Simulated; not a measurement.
# Monolayer BiAs (honeycomb type, a generated structure): simulated STM

Aim: relax monolayer BiAs (honeycomb type, a generated structure), then simulate its STM images at several biases.

Method: DFT PBE+D3(BJ), scalar-relativistic, plane waves, PAW.

## 1. Starting point

It takes space group P3m1 (No. 156, trigonal). The conventional cell has a = 3.862 Å, b = 3.862 Å, c = 21.468 Å, α = 90.00°, β = 90.00°, γ = 120.00°. Around As (site symmetry 3m) lie 3 Bi at 2.67 Å. Bi (site symmetry 3m) is surrounded by 3 As at 2.67 Å.

Coordinates:

```cif
data_structure
_symmetry_space_group_name_H-M 'P 1'
_symmetry_Int_Tables_number 1
_cell_length_a 3.8623
_cell_length_b 3.8623
_cell_length_c 21.4685
_cell_angle_alpha 90.000
_cell_angle_beta 90.000
_cell_angle_gamma 120.000
_cell_volume 277.34
loop_
_atom_site_label
_atom_site_type_symbol
_atom_site_fract_x
_atom_site_fract_y
_atom_site_fract_z
_atom_site_occupancy
As1 As 0.33333 0.66667 0.53420 1
Bi1 Bi 0.66667 0.33333 0.46580 1
```

Free-standing sheet.

## 2. Relaxing the sheet and its cell in the plane

input.yaml reads:

```yaml
crystal:
  lattice:
    - [3.86228213, 0.0, 0.0]
    - [-1.93114106, 3.34483444, 0.0]
    - [0.0, 0.0, 21.4684999995]
  atoms:
    - { symbol: As, position: [0.33333333, 0.66666667, 0.5342012716] }
    - { symbol: Bi, position: [0.66666667, 0.33333333, 0.4657987284] }
basis:
  ecutwfc: 420.0
  fft_grid_basis: typed
kpoints:
  mp_grid: { grid: [12, 12, 1] }
hamiltonian:
  xc: pbe
  dispersion: d3bj
  pseudopotentials: { kind: paw }
scf:
  occupations: { method: gaussian, width: 0.05 }
output:
  forces: true
  eigenvalues: true
  stress: true
efield:
  axis: 3
  dipole_correction: true
  ramp_width: 0.04
relax:
  adjacent_minimum: "off"
  f_tol: 0.02
  max_steps: 60
  cell: { fix: [c, alpha, beta], stress_tol: 0.05 }
```

Run with:

```console
dft run input.yaml --threads 1 --pin off --max-ram 2211MiB --backend cpu --events-out ev --progress --plain --runs-dir out
```

The log of the run:

```text
Warning: RAYON_NUM_THREADS=1 ignored (pool sized by the plan → 1); use --threads N
Engine: dft, aarch64-unknown-linux-gnu
Pseudopotentials: kind: paw
Pseudopotential: As, paw, valence charge 15, recommended cutoff 420 eV (normal), As.paw
Pseudopotential: Bi, paw, valence charge 15, recommended cutoff 420 eV (normal), Bi.paw
Functional definition: PBE
  parameter kappa = 0.804
  parameter beta = 0.06672455060314922
  exchange = pbe_x(kappa = kappa, mu = beta*pi^2/3)
  correlation = pbe_c(beta = beta)
Crystal: 2 atoms, lattice volume = 277.345 Å³
Basis set: ecut = 420 eV, 5495 PW (Γ), exchange–correlation on 54×54×288 points (8 copies of the dense FFT grid, shifted against one another)
Bands: 19, of which v1, the nominal top of the filled ones, is band 15 counted from 1 (14 counted from 0)
Symmetry: 6 space group operations
Space group: P3m1 (ITA 156), of the structure as read, at distance tolerance 6.5e-5 Å
k-points: 19 of 144 (time reversal used)
Non-local potential: As, projectors of the file, l = 0: 2, l = 1: 2, l = 2: 3, l = 3: 1
Non-local potential: Bi, projectors of the file, l = 0: 2, l = 1: 2, l = 2: 2, l = 3: 2
PAW form: soft (Blöchl's): semilocal exchange-correlation on the pseudo side does not see the compensation charge
PAW one-centre angular grid: As, 590 points (default); XC on 64 Gauss nodes
PAW one-centre angular grid: Bi, 590 points (default); XC on 64 Gauss nodes
Initial density: superposition of atomic densities (neutral atoms: chi_scale 0, normalization atom), corrected by the library's trained network
Initial wavefunctions: pseudopotential atomic-orbital guess
Functional: x = pbe(κ = 0.804, μ = 0.2195149727645171), c = pbe(β = 0.06672455060314922)
SCF iter   1: F=—  HF=-17252.814346 eV  |F-HF|=—  |Δ(HF+E_count)|=         —  Δρ=1.12e-3  dr2=7.69e-3  ethr=1.77e-3  p=-0.053 e·Å  D=-3.43e-2 V/Å  ΔV_dip=0.74 eV  dr2_dipole=8.09e-5  V_vac-E_F(+/−)=4.47/3.73 eV  ⟨swp⟩=7.3  Hψ=2209  notcnv=0
efield: sawtooth ramp at fractional position 0.9800 (placed from the atoms, in the widest stretch of the axis that holds none; the zero of the levels goes with the place), width 0.0400; the density the first Hamiltonian is built on has a dipole p = -0.053 e·Å; the dipole correction subtracts the counter field D = -3.43e-2 V/Å, which shifts the + side's vacuum level by +0.74 eV against the − side's; the planar-averaged density in the ramp window peaks in size at 3.6e-6 e/Å³
preconditioner: auto → Resta (q_TF=auto, 1.883 Å⁻¹)  ε∞=1.6  [insulator: Δε(μ)=1.310 eV  Ē_g=9.019 eV  σ=0.050 eV  W_gap=1.00  n_scr=18 (ndim 8)  ℏωp=7.1 eV  f_vac=0.741  D(μ)=0.00/eV (n_scr^D=0)  ε∞_Penn≈1.6  vacuum switching on, ρ_ref=5.9e-3 e/Å³]
SCF iter   2: F=—  HF=-17252.813992 eV  |F-HF|=—  |Δ(HF+E_count)|=   3.54e-4  Δρ=4.21e-4  dr2=1.39e-3  ethr=2.56e-5  p=-0.058 e·Å  D=-3.81e-2 V/Å  ΔV_dip=0.82 eV  dr2_dipole=3.23e-4  V_vac-E_F(+/−)=4.62/3.80 eV  ⟨swp⟩=2.0  Hψ=667  notcnv=0
SCF iter   3: F=—  HF=-17252.814752 eV  |F-HF|=—  |Δ(HF+E_count)|=   7.60e-4  Δρ=4.25e-4  dr2=3.54e-3  ethr=4.63e-6  p=-0.070 e·Å  D=-4.55e-2 V/Å  ΔV_dip=0.98 eV  dr2_dipole=5.25e-4  V_vac-E_F(+/−)=4.72/3.74 eV  ⟨swp⟩=2.9  Hψ=642  notcnv=0  recentre
SCF iter   4: F=—  HF=-17252.814431 eV  |F-HF|=—  |Δ(HF+E_count)|=   3.21e-4  Δρ=1.57e-4  dr2=1.25e-4  ethr=4.63e-6  p=-0.065 e·Å  D=-4.26e-2 V/Å  ΔV_dip=0.92 eV  dr2_dipole=2.18e-5  V_vac-E_F(+/−)=4.70/3.79 eV  ⟨swp⟩=2.0  Hψ=448  notcnv=0
SCF iter   5: F=—  HF=-17252.814508 eV  |F-HF|=—  |Δ(HF+E_count)|=   7.68e-5  Δρ=3.63e-5  dr2=3.71e-6  ethr=4.15e-7  p=-0.068 e·Å  D=-4.42e-2 V/Å  ΔV_dip=0.95 eV  dr2_dipole=8.90e-8  V_vac-E_F(+/−)=4.73/3.78 eV  ⟨swp⟩=2.7  Hψ=636  notcnv=0
SCF iter   6: F=—  HF=-17252.814553 eV  |F-HF|=—  |Δ(HF+E_count)|=   4.52e-5  Δρ=1.42e-5  dr2=5.62e-7  ethr=1.24e-8  p=-0.068 e·Å  D=-4.42e-2 V/Å  ΔV_dip=0.95 eV  dr2_dipole=5.07e-9  V_vac-E_F(+/−)=4.73/3.78 eV  ⟨swp⟩=2.0  Hψ=643  notcnv=0
SCF iter   7: F=-17252.814554 eV  HF=-17252.814554 eV  |F-HF|=4.08e-8  |Δ(HF+E_count)|=   6.93e-7  Δρ=2.38e-6  dr2=1.31e-8  ethr=3.33e-10  p=-0.068 e·Å  D=-4.42e-2 V/Å  ΔV_dip=0.95 eV  dr2_dipole=1.51e-10  V_vac-E_F(+/−)=4.73/3.78 eV  ⟨swp⟩=9.7  Hψ=1921  notcnv=0
SCF 1 converged in 7 iterations: F = -17252.814554 eV  dr2 = 1.31e-8
relax step   1: F+E_penalty+E_count = -17252.81455404 eV  Δ(F+E_penalty+E_count) = +0.000e0 eV  max|allowed force component| = 1.400e0 eV/Å  Δτ_max = 0.0000 Å  P = +1.172 GPa  Ω = 277.345 Å³  fix = [c, alpha, beta]  reactions: c +1.186 GPa  (7 SCF iters, dr2 threshold 1.00e-7 eV, accepted)
[... 16 lines left out ...]
relax step   2: F+E_penalty+E_count = -17252.58966141 eV  Δ(F+E_penalty+E_count) = +2.249e-1 eV  max|allowed force component| = 2.186e0 eV/Å  Δτ_max = 0.1953 Å  P = -1.035 GPa  Ω = 280.667 Å³  energy of the carried Pulay correction = -1.284e-4 eV  fix = [c, alpha, beta]  (7 SCF iters, dr2 threshold 2.00e-7 eV, rejected (line search))
[... 17 lines left out ...]
relax step   3: F+E_penalty+E_count = -17252.91685635 eV  Δ(F+E_penalty+E_count) = -1.023e-1 eV  max|allowed force component| = 2.808e-1 eV/Å  Δτ_max = 0.0666 Å  P = -0.079 GPa  Ω = 286.984 Å³  energy of the carried Pulay correction = -3.685e-4 eV  fix = [c, alpha, beta]  reactions: c -0.252 GPa  (11 SCF iters, accepted)
[... 12 lines left out ...]
relax step   4: F+E_penalty+E_count = -17252.92177561 eV  Δ(F+E_penalty+E_count) = -4.919e-3 eV  max|allowed force component| = 4.001e-2 eV/Å  Δτ_max = 0.0148 Å  P = +0.011 GPa  Ω = 288.792 Å³  energy of the carried Pulay correction = -4.363e-4 eV  fix = [c, alpha, beta]  reactions: c -0.036 GPa  (7 SCF iters, dr2 threshold 2.00e-7 eV, accepted)
[... 11 lines left out ...]
relax step   5: F+E_penalty+E_count = -17252.92201731 eV  Δ(F+E_penalty+E_count) = -2.417e-4 eV  max|allowed force component| = 4.863e-3 eV/Å  Δτ_max = 0.0036 Å  P = +0.010 GPa  Ω = 289.834 Å³  energy of the carried Pulay correction = -4.751e-4 eV  fix = [c, alpha, beta]  reactions: c +0.003 GPa  (5 SCF iters, dr2 threshold 1.00e-7 eV, accepted)
[... 12 lines left out ...]
relax step   6: F+E_penalty+E_count = -17252.92246045 eV  Δ(F+E_penalty+E_count) = -4.431e-4 eV  max|allowed force component| = 4.679e-3 eV/Å  Δτ_max = 0.0000 Å  P = +0.010 GPa  Ω = 289.834 Å³  fix = [c, alpha, beta]  reactions: c +0.003 GPa  stress off target by 1.30e-2 GPa on what of the cell is left free  SCF on the basis re-selected at this cell (its energy is not comparable with the rows above)  (7 SCF iters)
basis re-selected at this cell: Δ(F+E_penalty+E_count) = -4.431e-4 eV, ΔP = -0.001 GPa vs the last step (what re-selecting the basis moved, of the pressure what is left beyond the Pulay correction that the steps carried, after the strain that the cell walked since its last selection, with what the two solves' SCF thresholds leave and, on support functions, any second-order correction that the steps lacked; it is no measure of the basis error at this ecutwfc). This SCF's stress stands 1.30e-2 GPa from its target on what of the cell is left free (relax.cell.stress_tol is 5.00e-2 GPa) and its largest allowed force component is 4.68e-3 eV/Å (relax.f_tol is 2.00e-2 eV/Å): within both
SCF converged after 7 iterations
Free energy (F): -17252.922460 eV
Harris-Foulkes:  -17252.922460 eV  (|F-HF|=6.85e-9)
Internal energy: -17252.922460 eV  (E = F + TS)
E sigma→0 (E₀):  -17252.922460 eV
Fermi energy:    -1.331834 eV
Dipole field:    D = -0.045321 V/Å  (p = -0.072592 e·Å, saw-weighted, corrected)
Work function:   Φ+ = 4.6125 eV   Φ− = 3.6395 eV
Levels:          The Fermi level and band energies are counted from a zero that moves with the ramp; work functions are not
--- Per-component energies (eV) ---
  E_band       = -682.814259
  E_kinetic    = 404.283844
  E_local      = -18978.976014  (includes V_loc(G=0)·N_el)
  E_nonlocal   = -111.282404
  E_hartree    = 9139.084501
  E_xc         = -229.434595
  E_vxc        = -221.940269  (∫ρ·V_xc dr)
  E_paw        = -12497.870577  (= ΣΔE_a)
  E_vpaw       = -53.071242  (= ΣTr[D̂ρ^β])
  E_aug_tail   = -0.000439  (compensation charges beyond the density's cutoff)
  E_efield     = 0.001645  (sawtooth field / dipole correction)
  E_vefield    = 0.003290  (∫n·V_field dr)
  E_ewald      = 5021.704748
  E_disp       = -0.433170  (pairwise vdW)
  E_smearing   = -0.000000  (= −TS)
  E_closure    = -0.000000  (closes the sum)
  Σ components = -17252.922460   (vs F -17252.922460, Δ=0.00e0)
--- Forces (eV/Å), atoms counted from 1 ---
  atom   1  As     0.00000000     0.00000000     0.00467854
  atom   2  Bi     0.00000000    -0.00000000    -0.00467872
  max |Σ_I F_I| component: 1.77e-7 eV/Å
--- Stress (GPa, compression-positive) ---
        0.012981       0.000000      -0.000000
        0.000000       0.012981      -0.000000
       -0.000000      -0.000000       0.002813
  P = ⅓ Tr σ = 0.0096 GPa (0.096 kbar)
--- Band table (eV; the first three rows and the last of 19) ---
  k-point 0: bands = ["-36.9468", "-36.9468", "-36.9283", "-36.9283", "-36.9194", "-24.3337", "-24.3337", "-24.2615", "-24.2615", "-24.2598", "-14.7604", "-9.7014", "-2.6533", "-1.8975", "-1.8975", "-0.7677", "1.3619", "1.3619", "1.9637"]
  k-point 1: bands = ["-36.9468", "-36.9467", "-36.9283", "-36.9283", "-36.9193", "-24.3345", "-24.3307", "-24.2634", "-24.2618", "-24.2578", "-14.6818", "-9.7095", "-2.7034", "-2.6082", "-2.0584", "-0.1641", "1.0875", "1.4980", "2.0840"]
  k-point 2: bands = ["-36.9468", "-36.9464", "-36.9284", "-36.9283", "-36.9192", "-24.3371", "-24.3226", "-24.2682", "-24.2626", "-24.2527", "-14.4492", "-9.7623", "-3.7778", "-2.5574", "-2.4298", "-0.1749", "1.2231", "1.7626", "2.4105"]
  k-point 18: bands = ["-36.9460", "-36.9458", "-36.9286", "-36.9285", "-36.9184", "-24.3307", "-24.3071", "-24.2758", "-24.2751", "-24.2308", "-12.0278", "-11.6912", "-5.5831", "-3.9957", "-3.8503", "-0.3105", "1.4700", "2.0551", "4.9791"]
--- Relaxed structure (5 steps of the walk, 4 accepted, 1 SCFs on fresh bases) ---
  F+E_penalty+E_count = -17252.92246045 eV   max|allowed force component| = 4.679e-3 eV/Å   (the final SCF, on the basis selected at the relaxed cell)
  cell:  # Å, volume = 289.8339 Å³
    - [3.948284102797816, -2.951031110921021e-9, 4.3144146193901455e-130]
    - [-1.9741420488432402, 3.4193143358566744, -9.985607111688851e-129]
    - [2.3981678536808686e-129, -6.270708146892013e-128, 21.4684999995]
  atoms:
    - { symbol: As, position: [0.3333333333333334, 0.6666666666666667, 0.5364457498739728] }
    - { symbol: Bi, position: [0.6666666666666665, 0.3333333333333333, 0.4635542501260273] }
```

It took 76 s on 1 thread of Arm Neoverse V1, shared host; peak memory 0.47 GiB.

Relaxation path:

```csv
step,energy from step 1 (eV/cell),largest force component (eV/Å)
1,0.0000,1.3997
2,0.2249,2.1858
3,-0.1023,0.2807
4,-0.1072,0.0400
5,-0.1075,0.0049
6,-0.1079,0.0047
```

Step 1 is the start. Step 6 repeats the geometry before it on a plane-wave basis chosen anew for that cell, so its energy need not be comparable with the rows above. Step 2 was tried and not accepted.

|  | before | after | change |
| --- | --- | --- | --- |
| a (Å) | 3.862 | 3.948 | +2.2 % |
| b (Å) | 3.862 | 3.948 | +2.2 % |
| γ (°) | 120.00 | 120.00 | +0.0 % |
| thickness between outer atoms (Å) | 1.468 | 1.565 | +6.6 % |

A dipole layer in the vacuum cancels the field that periodic copies would set up if the slab's two faces differ.

This gives gap on the mesh 1.13 eV; dipole along +c -0.073 e·Å per cell.

## 3. The cell for the images

Clean surface before relaxation. Its planes from the bottom up:

```
plane  atoms per cell  height over the lowest (Å)
    1              Bi                        0.00
    2              As                        1.56
```

(Continued in part 2 of 2.)
